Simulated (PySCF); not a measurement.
# Ways to converge the SCF of CdP⁻

Aim: find out which solver settings change the answer for CdP⁻.

Computed with PySCF 2.14.0. Level: method and basis as typed in the scripts.

6 further runs of the same task are left out: 1 for a known fault of the program, 5 that didn't finish.

## 1. Starting geometry

CdP⁻: 2 atoms, charge -1, spin multiplicity 1.

Bond lengths: Cd1–P2 2.565 Å.

## 2. The base run

Input file input.py:

```python
from pyscf import gto, scf
from pyscf.hessian import thermo

mol = gto.M(
    atom='Cd 0 0 0; P 0 0 2.565',
    basis='def2-svpd',
    ecp={'Cd': 'def2-svpd'},
    charge=-1,
    spin=0,
    verbose=4,
)
mf = scf.RHF(mol)
mf.kernel()
hess = mf.Hessian().kernel()
print('wavenumber (cm^-1) =', thermo.harmonic_analysis(mol, hess)['freq_wavenumber'].round(1))
mf.dip_moment()
print('orbital energies (hartree):', mf.mo_energy[..., max(0, mol.nelec[1]-3):mol.nelec[0]+3].round(4))
```

The run is started by

```bash
OMP_NUM_THREADS=1 python input.py
```

Its log is not repeated here.

In short: E(SCF) = -507.367039 Eh, 12 cycles, wavenumbers 276 cm⁻¹.

The bond length is a typed value, not an optimised one, so the wavenumber is not that of the minimum. The dipole of an ion depends on the origin.

## 3. Cycle limit 200

Variant 1 changes cycle limit: 50 → 200.

input.py, as its differences from that of step 2:

```diff
@@ -12,2 +12,3 @@
 mf = scf.RHF(mol)
+mf.max_cycle = 200
 mf.kernel()
```

The run is started by

```bash
OMP_NUM_THREADS=1 python input.py
```

Standard output, shortened:

```text
[lines on the frontier levels of each cycle are left out]
PySCF version 2.14.0

[INPUT] verbose = 4
[INPUT] num. atoms = 2
[INPUT] num. electrons = 36
[INPUT] charge = -1
[INPUT] spin (= nelec alpha-beta = 2S) = 0
[INPUT] symmetry False subgroup None
[INPUT] Mole.unit = angstrom
[INPUT] Symbol           X                Y                Z      unit          X                Y                Z       unit  Magmom
[INPUT]  1 Cd     0.000000000000   0.000000000000   0.000000000000 AA    0.000000000000   0.000000000000   0.000000000000 Bohr   0.0
[INPUT]  2 P      0.000000000000   0.000000000000   2.565000000000 AA    0.000000000000   0.000000000000   4.847147509509 Bohr   0.0

nuclear repulsion = 61.8920714526316
number of shells = 22
number of NR pGTOs = 102
number of NR cGTOs = 58
basis = def2-svpd
ecp = {'Cd': 'def2-svpd'}

******** <class 'pyscf.scf.hf.RHF'> ********
method = RHF
initial guess = minao
damping factor = 0
level_shift factor = 0
DIIS = <class 'pyscf.scf.diis.CDIIS'>
diis_start_cycle = 1
diis_space = 8
diis_damp = 0
SCF conv_tol = 1e-09
SCF conv_tol_grad = None
SCF max_cycles = 200
direct_scf = True
direct_scf_tol = 1e-13
Set gradient conv threshold to 3.16228e-05
Initial guess from minao.
init E= -492.606648345079

cycle= 1 E= -506.510750133503  delta_E= -13.9  |g|= 1.74  |ddm|= 3.86
cycle= 2 E= -505.971857230846  delta_E= 0.539  |g|= 2.17  |ddm|= 4.95
cycle= 3 E= -507.268497770018  delta_E= -1.3  |g|= 0.438  |ddm|= 3.38
cycle= 4 E= -507.3622137221  delta_E= -0.0937  |g|= 0.108  |ddm|= 1.16
cycle= 5 E= -507.366450742708  delta_E= -0.00424  |g|= 0.0249  |ddm|= 0.293
cycle= 6 E= -507.36696782475  delta_E= -0.000517  |g|= 0.00781  |ddm|= 0.139
cycle= 7 E= -507.367031424624  delta_E= -6.36e-05  |g|= 0.00214  |ddm|= 0.054
cycle= 8 E= -507.367038428322  delta_E= -7e-06  |g|= 0.000708  |ddm|= 0.0216
cycle= 9 E= -507.367039344571  delta_E= -9.16e-07  |g|= 0.000165  |ddm|= 0.00835
cycle= 10 E= -507.367039384493  delta_E= -3.99e-08  |g|= 3.53e-05  |ddm|= 0.00179
cycle= 11 E= -507.367039386202  delta_E= -1.71e-09  |g|= 7.94e-06  |ddm|= 0.000337
cycle= 12 E= -507.367039386319  delta_E= -1.17e-10  |g|= 2.51e-06  |ddm|= 0.00015
Extra cycle  E= -507.367039386328  delta_E= -9.78e-12  |g|= 1.19e-06  |ddm|= 3.8e-05
converged SCF energy = -507.367039386328
wavenumber (cm^-1) = [276.3]

WARN: System has nonzero charge -1; the dipole moment is origin-dependent.
Location of origin: [0. 0. 0.]

Dipole moment(X, Y, Z, Debye):  0.00000, -0.00000, -2.43142
orbital energies (hartree): [-0.1722 -0.1102 -0.0282  0.1531  0.2244  0.2374]
```

It took 9.3 s on 1 thread of Intel Xeon 6975P-C, shared host; peak memory 0.13 GiB.

Result: E(SCF) = -507.367039 Eh (no change), 12 cycles, wavenumbers 276 cm⁻¹.

## 4. Point-group symmetry on

Variant 2 changes point-group symmetry: off → on.

input.py, as its differences from that of step 2:

```diff
@@ -9,2 +9,3 @@
     spin=0,
+    symmetry=True,
     verbose=4,
```

The run is started by

```bash
OMP_NUM_THREADS=1 python input.py
```

Standard output, shortened:

```text
[lines on the frontier levels of each cycle are left out]
[... 7 set-up lines left out, the same as in an earlier log ...]
[INPUT] symmetry True subgroup None
[... 6 set-up lines left out, the same as in an earlier log ...]
point group symmetry = Coov
symmetry origin: [0.         0.         1.15408274]
symmetry axis x: [1. 0. 0.]
symmetry axis y: [0. 1. 0.]
symmetry axis z: [0. 0. 1.]
num. orbitals of irrep A1 = 22
num. orbitals of irrep E1x = 12
num. orbitals of irrep E1y = 12
num. orbitals of irrep E2x = 5
num. orbitals of irrep E2y = 5
num. orbitals of irrep E3x = 1
num. orbitals of irrep E3y = 1
[... 6 set-up lines left out, the same as in an earlier log ...]
******** <class 'pyscf.scf.hf_symm.SymAdaptedRHF'> ********
method = SymAdaptedRHF
[... 9 set-up lines left out, the same as in an earlier log ...]
SCF max_cycles = 50
[... 2 set-up lines left out, the same as in an earlier log ...]
Freeze 0 electrons in irreps []
    36 free electrons in irreps A1 E1x E1y E2x E2y E3x E3y
[... 2 set-up lines left out, the same as in an earlier log ...]
init E= -492.606648345079

WARN: E1x HOMO -0.489065630589682 > system LUMO -0.489065630589682

WARN: E1y LUMO -0.489065630589682 < system HOMO -0.489065630589682

cycle= 1 E= -506.510750133503  delta_E= -13.9  |g|= 1.74  |ddm|= 3.86
cycle= 2 E= -506.042950461209  delta_E= 0.468  |g|= 2.16  |ddm|=  4.9
cycle= 3 E= -507.343389019465  delta_E= -1.3  |g|= 0.138  |ddm|= 2.27
cycle= 4 E= -507.36090826722  delta_E= -0.0175  |g|= 0.0599  |ddm|= 0.373
cycle= 5 E= -507.366524563114  delta_E= -0.00562  |g|= 0.0329  |ddm|= 0.231
cycle= 6 E= -507.368876390832  delta_E= -0.00235  |g|= 0.0292  |ddm|= 0.147
cycle= 7 E= -507.370680514377  delta_E= -0.0018  |g|= 0.0121  |ddm|= 0.176
cycle= 8 E= -507.371196784276  delta_E= -0.000516  |g|= 0.00367  |ddm|= 0.135
cycle= 9 E= -507.371207563396  delta_E= -1.08e-05  |g|= 0.000442  |ddm|= 0.0136
cycle= 10 E= -507.371207800078  delta_E= -2.37e-07  |g|= 8.74e-05  |ddm|= 0.00301
cycle= 11 E= -507.371207807128  delta_E= -7.05e-09  |g|= 1.86e-05  |ddm|= 0.000577
cycle= 12 E= -507.371207807483  delta_E= -3.55e-10  |g|= 3.37e-06  |ddm|= 0.000125
Extra cycle  E= -507.371207807488  delta_E= -5.34e-12  |g|= 1.23e-06  |ddm|= 1.55e-05
converged SCF energy = -507.371207807488
wavenumber (cm^-1) = [153.9]

WARN: System has nonzero charge -1; the dipole moment is origin-dependent.
Location of origin: [0. 0. 0.]

Dipole moment(X, Y, Z, Debye):  0.00000,  0.00000, -8.70273
orbital energies (hartree): [-0.1197 -0.0548 -0.0548  0.1584  0.2219  0.2219]
```

It took 11 s on 1 thread of Intel Xeon 6975P-C, shared host.

Result: E(SCF) = -507.371208 Eh (-0.1134 eV from the base), 12 cycles, wavenumbers 154 cm⁻¹.

## 5. Smearing width 0.001 hartree

Variant 3 changes smearing width: none → 0.001 hartree; step after the SCF: frequency → none.

Input file input.py:

```python
from pyscf import gto, scf

mol = gto.M(
    atom='Cd 0 0 0; P 0 0 2.565',
    basis='def2-svpd',
    ecp={'Cd': 'def2-svpd'},
    charge=-1,
    spin=0,
    verbose=4,
)
mf = scf.RHF(mol)
mf = scf.addons.smearing_(mf, sigma=0.001, method='fermi')
mf.kernel()
mf.dip_moment()
print('orbital energies (hartree):', mf.mo_energy[..., max(0, mol.nelec[1]-3):mol.nelec[0]+3].round(4))
```

The run is started by

```bash
OMP_NUM_THREADS=1 python input.py
```

Standard output:

```text
[... 20 set-up lines left out, the same as in an earlier log ...]
******** <class 'pyscf.scf.smearing.SmearingRHF'> ********
method = SmearingRHF
[... 14 set-up lines left out, the same as in an earlier log ...]
init E= -492.606648345079
    sigma = 0.001  Optimized mu = -0.48906563059  entropy = 2.77258872734
    Total E(T) = -506.387128100654  Free energy = -506.389900689382  E0 = -506.388514395018
cycle= 1 E= -506.387128100654  delta_E= -13.8  |g|=  1.5  |ddm|= 3.77
    sigma = 0.001  Optimized mu = 0.141391016964  entropy = 3.36234920302e-07
    Total E(T) = -505.98976819643  Free energy = -505.989768196767  E0 = -505.989768196599
cycle= 2 E= -505.98976819643  delta_E= 0.397  |g|= 1.71  |ddm|= 4.86
    sigma = 0.001  Optimized mu = 0.0914961826312  entropy = 2.77258872243
    Total E(T) = -507.142467712148  Free energy = -507.14524030087  E0 = -507.143854006509
cycle= 3 E= -507.142467712148  delta_E= -1.15  |g|= 0.488  |ddm|= 3.23
    sigma = 0.001  Optimized mu = -0.0167140891047  entropy = 5.3869373962e-07
    Total E(T) = -507.05430743002  Free energy = -507.054307430559  E0 = -507.05430743029
cycle= 4 E= -507.05430743002  delta_E= 0.0882  |g|= 0.924  |ddm|= 2.75
    sigma = 0.001  Optimized mu = 0.015202828078  entropy = 0.00147837969552
    Total E(T) = -507.253988001625  Free energy = -507.253989480004  E0 = -507.253988740814
cycle= 5 E= -507.253988001625  delta_E= -0.2  |g|= 0.452  |ddm|= 0.669
    sigma = 0.001  Optimized mu = 0.0288484618067  entropy = 1.60567275258e-13
    Total E(T) = -507.321923334595  Free energy = -507.321923334595  E0 = -507.321923334595
cycle= 6 E= -507.321923334595  delta_E= -0.0679  |g|= 0.244  |ddm|= 0.368
    sigma = 0.001  Optimized mu = 0.0549515790546  entropy = -0
    Total E(T) = -507.364751795037  Free energy = -507.364751795037  E0 = -507.364751795037
cycle= 7 E= -507.364751795037  delta_E= -0.0428  |g|= 0.0363  |ddm|= 0.645
    sigma = 0.001  Optimized mu = 0.0531490215924  entropy = -0
    Total E(T) = -507.368123292087  Free energy = -507.368123292087  E0 = -507.368123292087
cycle= 8 E= -507.368123292087  delta_E= -0.00337  |g|= 0.022  |ddm|= 0.179
    sigma = 0.001  Optimized mu = 0.0592399342542  entropy = -0
    Total E(T) = -507.371082469259  Free energy = -507.371082469259  E0 = -507.371082469259
cycle= 9 E= -507.371082469259  delta_E= -0.00296  |g|= 0.0142  |ddm|= 0.327
    sigma = 0.001  Optimized mu = 0.0592568589374  entropy = -0
    Total E(T) = -507.371203148478  Free energy = -507.371203148478  E0 = -507.371203148478
cycle= 10 E= -507.371203148478  delta_E= -0.000121  |g|= 0.00319  |ddm|= 0.0495
    sigma = 0.001  Optimized mu = 0.0596921077573  entropy = -0
    Total E(T) = -507.371207302985  Free energy = -507.371207302985  E0 = -507.371207302985
cycle= 11 E= -507.371207302985  delta_E= -4.15e-06  |g|= 0.000638  |ddm|= 0.00833
    sigma = 0.001  Optimized mu = 0.0597737041894  entropy = -0
    Total E(T) = -507.371207782381  Free energy = -507.371207782381  E0 = -507.371207782381
cycle= 12 E= -507.371207782381  delta_E= -4.79e-07  |g|= 0.00019  |ddm|= 0.0033
    sigma = 0.001  Optimized mu = 0.059715320054  entropy = -0
    Total E(T) = -507.371207806274  Free energy = -507.371207806274  E0 = -507.371207806274
cycle= 13 E= -507.371207806274  delta_E= -2.39e-08  |g|= 3.07e-05  |ddm|= 0.000604
    sigma = 0.001  Optimized mu = 0.0597315309848  entropy = -0
    Total E(T) = -507.371207807389  Free energy = -507.371207807389  E0 = -507.371207807389
cycle= 14 E= -507.371207807389  delta_E= -1.12e-09  |g|= 4.87e-06  |ddm|= 0.000247
    sigma = 0.001  Optimized mu = 0.0597271810127  entropy = -0
    Total E(T) = -507.371207807488  Free energy = -507.371207807488  E0 = -507.371207807488
cycle= 15 E= -507.371207807488  delta_E= -9.86e-11  |g|= 1.45e-06  |ddm|= 6.26e-05
    sigma = 0.001  Optimized mu = 0.0597289770124  entropy = -0
    Total E(T) = -507.37120780749  Free energy = -507.37120780749  E0 = -507.37120780749
Extra cycle  E= -507.37120780749  delta_E= -2.05e-12  |g|= 7.86e-07  |ddm|= 6.9e-06
converged SCF energy = -507.37120780749

WARN: System has nonzero charge -1; the dipole moment is origin-dependent.
Location of origin: [0. 0. 0.]

Dipole moment(X, Y, Z, Debye):  0.00000, -0.00000, -8.70269
orbital energies (hartree): [-0.1197 -0.0548 -0.0548  0.1584  0.2219  0.2219]
```

It took 0.66 s on 1 thread of Intel Xeon 6975P-C, shared host.

Result: E(SCF) = -507.371208 Eh (-0.1134 eV from the base), 15 cycles.

The bond length is a typed value, not an optimised one. The energy is that at the smeared occupations, without the entropy term.

## 6. Initial guess random

Variant 4 changes initial guess: minao → random.

input.py, as its differences from that of step 2:

```diff
@@ -12,2 +12,3 @@
 mf = scf.RHF(mol)
+mf.init_guess = 'random'
 mf.kernel()
```

The run is started by

```bash
OMP_NUM_THREADS=1 python input.py
```

Standard output, shortened:

```text
[lines on the frontier levels of each cycle are left out]
[... 22 set-up lines left out, the same as in an earlier log ...]
initial guess = random
[... 13 set-up lines left out, the same as in an earlier log ...]
init E= -492.606648345079

cycle= 1 E= -506.510750133503  delta_E= -13.9  |g|= 1.74  |ddm|= 3.86
cycle= 2 E= -505.971857230846  delta_E= 0.539  |g|= 2.17  |ddm|= 4.95
cycle= 3 E= -507.268497770018  delta_E= -1.3  |g|= 0.438  |ddm|= 3.38
cycle= 4 E= -507.3622137221  delta_E= -0.0937  |g|= 0.108  |ddm|= 1.16
cycle= 5 E= -507.366450742708  delta_E= -0.00424  |g|= 0.0249  |ddm|= 0.293
cycle= 6 E= -507.36696782475  delta_E= -0.000517  |g|= 0.00781  |ddm|= 0.139
cycle= 7 E= -507.367031424624  delta_E= -6.36e-05  |g|= 0.00214  |ddm|= 0.054
cycle= 8 E= -507.367038428322  delta_E= -7e-06  |g|= 0.000708  |ddm|= 0.0216
cycle= 9 E= -507.367039344571  delta_E= -9.16e-07  |g|= 0.000165  |ddm|= 0.00835
cycle= 10 E= -507.367039384493  delta_E= -3.99e-08  |g|= 3.53e-05  |ddm|= 0.00179
cycle= 11 E= -507.367039386202  delta_E= -1.71e-09  |g|= 7.94e-06  |ddm|= 0.000337
cycle= 12 E= -507.367039386319  delta_E= -1.17e-10  |g|= 2.51e-06  |ddm|= 0.00015
Extra cycle  E= -507.367039386328  delta_E= -9.78e-12  |g|= 1.19e-06  |ddm|= 3.8e-05
converged SCF energy = -507.367039386328
wavenumber (cm^-1) = [276.3]

WARN: System has nonzero charge -1; the dipole moment is origin-dependent.
Location of origin: [0. 0. 0.]

Dipole moment(X, Y, Z, Debye):  0.00000, -0.00000, -2.43142
orbital energies (hartree): [-0.1722 -0.1102 -0.0282  0.1531  0.2244  0.2374]
```

Run time: 12 s. Hardware: 1 thread of Intel Xeon 6975P-C, shared host.

Outcome: E(SCF) = -507.367039 Eh (no change), 12 cycles, wavenumbers 276 cm⁻¹.

## 7. Initial guess chk

Variant 5 changes initial guess: minao → chk.

input.py, as its differences from that of step 2:

```diff
@@ -12,2 +12,3 @@
 mf = scf.RHF(mol)
+mf.init_guess = 'chk'
 mf.kernel()
```

The run is started by

```bash
OMP_NUM_THREADS=1 python input.py
```

Standard output, shortened:

```text
[lines on the frontier levels of each cycle are left out]
[... 22 set-up lines left out, the same as in an earlier log ...]
initial guess = chk
[... 14 set-up lines left out, the same as in an earlier log ...]
init E= -492.606648345079

cycle= 1 E= -506.510750133503  delta_E= -13.9  |g|= 1.74  |ddm|= 3.86
cycle= 2 E= -505.971857230846  delta_E= 0.539  |g|= 2.17  |ddm|= 4.95
cycle= 3 E= -507.268497770018  delta_E= -1.3  |g|= 0.438  |ddm|= 3.38
cycle= 4 E= -507.3622137221  delta_E= -0.0937  |g|= 0.108  |ddm|= 1.16
cycle= 5 E= -507.366450742708  delta_E= -0.00424  |g|= 0.0249  |ddm|= 0.293
cycle= 6 E= -507.36696782475  delta_E= -0.000517  |g|= 0.00781  |ddm|= 0.139
cycle= 7 E= -507.367031424624  delta_E= -6.36e-05  |g|= 0.00214  |ddm|= 0.054
cycle= 8 E= -507.367038428322  delta_E= -7e-06  |g|= 0.000708  |ddm|= 0.0216
cycle= 9 E= -507.367039344571  delta_E= -9.16e-07  |g|= 0.000165  |ddm|= 0.00835
cycle= 10 E= -507.367039384493  delta_E= -3.99e-08  |g|= 3.53e-05  |ddm|= 0.00179
cycle= 11 E= -507.367039386202  delta_E= -1.71e-09  |g|= 7.94e-06  |ddm|= 0.000337
cycle= 12 E= -507.367039386319  delta_E= -1.17e-10  |g|= 2.51e-06  |ddm|= 0.00015
Extra cycle  E= -507.367039386328  delta_E= -9.78e-12  |g|= 1.19e-06  |ddm|= 3.8e-05
converged SCF energy = -507.367039386328
wavenumber (cm^-1) = [276.3]

WARN: System has nonzero charge -1; the dipole moment is origin-dependent.
Location of origin: [0. 0. 0.]

Dipole moment(X, Y, Z, Debye):  0.00000, -0.00000, -2.43142
orbital energies (hartree): [-0.1722 -0.1102 -0.0282  0.1531  0.2244  0.2374]
```

Run time: 9.1 s. Hardware: 1 thread of Intel Xeon 6975P-C, shared host.

Result: E(SCF) = -507.367039 Eh (no change), 12 cycles, wavenumbers 276 cm⁻¹.

## 8. Comparison

```csv
run,E(SCF) (hartree),from base (eV),cycles,gap (eV),after the SCF
base,-507.367039,0,12,4.93,highest mode 276 cm⁻¹
cycle limit 200,-507.367039,0.0000,12,4.93,highest mode 276 cm⁻¹
point-group symmetry on,-507.371208,-0.1134,12,5.80,highest mode 154 cm⁻¹
smearing width 0.001 hartree,-507.371208,-0.1134,15,n/a,n/a
initial guess random,-507.367039,0.0000,12,4.93,highest mode 276 cm⁻¹
initial guess chk,-507.367039,0.0000,12,4.93,highest mode 276 cm⁻¹
```

Wall time on 1 thread of Intel Xeon 6975P-C, shared host, start-up included: base 9 s; cycle limit 200 9.3 s; point-group symmetry on 11 s; smearing width 0.001 hartree 0.66 s; initial guess random 12 s; initial guess chk 9.1 s.

Distance from each run's final energy (log10 hartree) by cycle:

```csv
run,cycle 1,cycle 2,cycle 3,cycle 5,cycle 8,cycle 12
base,-0.1,0.1,-1.0,-3.2,-6.0,< -11
cycle limit 200,-0.1,0.1,-1.0,-3.2,-6.0,< -11
point-group symmetry on,-0.1,0.1,-1.6,-2.3,-5.0,< -11
smearing width 0.001 hartree,0.0,0.1,-0.6,-0.9,-2.5,-7.6
initial guess random,-0.1,0.1,-1.0,-3.2,-6.0,< -11
initial guess chk,-0.1,0.1,-1.0,-3.2,-6.0,< -11
```

The SCF energy stays the same, to the digits that matter, with cycle limit 200 or initial guess random or initial guess chk. PySCF falls back to minao for a guess that it doesn't know or can't read, so that run repeats the base. With point-group symmetry on the SCF ends in another solution, 0.11 eV lower: the path to self-consistency decides the state here. With cycle limit 200, initial guess random, initial guess chk the path hardly changes: 12 cycles against 12.
